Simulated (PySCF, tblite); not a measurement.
# C₇H₁₁BrO: geometry, infrared bands and NMR shifts

Aim: predict the infrared bands and NMR shifts of C₇H₁₁BrO (`CC[C@@]1(C)C[C@@H]1C(=O)Br`).

Programs: tblite 0.8.0 and PySCF 2.14.0, with density-fitted response routines of our own. Each step states its level of theory. These are calculated values for one molecule in the gas phase, unless marked as measured. Atoms count from 0, in the outputs and in this text.

## (1) Starting geometry

20 atoms, charge 0, multiplicity 1; geometry from: force field or distance geometry start.

Bonds of the start (Å): C0–C1 1.52, C1–C2 1.50, C2–C3 1.52, C2–C4 1.52, C4–C5 1.52, C5–C6 1.48, C6–O7 1.22, C6–Br8 1.90, C5–C2 1.54, C0–H9 1.09, C0–H10 1.10, C0–H11 1.09, C1–H12 1.11, C1–H13 1.11, C3–H14 1.09, C3–H15 1.09, C3–H16 1.10, C4–H17 1.09, C4–H18 1.08, C5–H19 1.10.

## (2) Geometry optimisation with GFN2-xTB

What the job is given:

```
{"job": {"kind": "relax", "xc": "GFN2-xTB", "basis": "xTB"}, "charge": 0, "multiplicity": 1}
C      2.058500     0.977400    -0.090100
C      1.338600    -0.077300     0.730100
C     -0.016400    -0.437900     0.190100
C     -0.003300    -1.205700    -1.116400
C     -1.107900    -0.802500     1.185900
C     -1.176300     0.532700     0.470100
C     -2.215400     0.810700    -0.543700
O     -3.289300     0.240000    -0.556500
Br    -1.872100     2.123400    -1.871500
H      3.009300     1.233200     0.368000
H      1.448100     1.892700    -0.154400
H      2.235800     0.627700    -1.107000
H      1.250300     0.285700     1.780300
H      1.966900    -0.986300     0.780800
H      0.359300    -0.580100    -1.927000
H     -0.997500    -1.582500    -1.374400
H      0.658400    -2.079100    -1.013900
H     -1.836300    -1.565200     0.907400
H     -0.872700    -0.797600     2.243600
H     -0.943300     1.401300     1.095400
```

Launch:

```console
OMP_NUM_THREADS=1 python probes_run.py task.json out
```

One launch serves the whole session: the jobs run in the order shown.

**Question.** This job is followed by: GFN2-xTB harmonic vibrations, gas phase; GIAO PBE0/pcSseg-1 NMR shielding, non-relativistic, gas phase. What will the session give for the following? strongest single infrared mode (GFN2-xTB); zero-point energy (GFN2-xTB); 13C shifts against TMS (PBE0/pcSseg-1); 1H shifts against TMS (PBE0/pcSseg-1, means over atoms taken as alike); 17O shifts against H2O (PBE0/pcSseg-1); 79Br shifts against HBr (PBE0/pcSseg-1).

The runs gave:

| quantity | value |
| --- | --- |
| strongest single infrared mode (GFN2-xTB) | 1839 cm⁻¹, 425 km/mol |
| zero-point energy (GFN2-xTB) | 102.7 kcal/mol |
| 13C shifts against TMS (PBE0/pcSseg-1) | 190.3, 41.8, 41.7, 37.5, 33.5, 17.1, 13.8 ppm |
| 1H shifts against TMS (PBE0/pcSseg-1, means over atoms taken as alike) | 2.28, 1.96, 1.41, 1.35, 1.24, 1.14, 0.79 ppm |
| 17O shifts against H2O (PBE0/pcSseg-1) | 577.2 ppm |
| 79Br shifts against HBr (PBE0/pcSseg-1) | 1146 ppm |

Over 84 steps the energy fell by 0.309 eV; of the close pairs, C6–Br8 changed most, 1.898 to 1.996 Å. All 54 modes are real, so the xTB geometry is a minimum. The strongest single mode, at 1839 cm⁻¹, moves mainly C6 and O7. Unscaled tight-binding wavenumbers are off by several per cent, some by more. Its intensities can rank the bands wrongly. C6 stands next to heavy halogen, whose spin-orbit shielding this run leaves out, so the computed shift lies too far downfield, most of all for carbon beside Br or I. At PBE0/pcSseg-1: Shielding is most anisotropic at Br8 (span 2225 ppm, paramagnetic term -1647 ppm). Spin-orbit coupling is left out, which matters for shieldings and couplings at and beside the heavy atoms.

Wall time with 20 atoms in the input: PBE0/pcSseg-1 NMR shielding in PySCF, 58 s, on one thread of Arm Neoverse V1. The hosts were shared with other jobs.
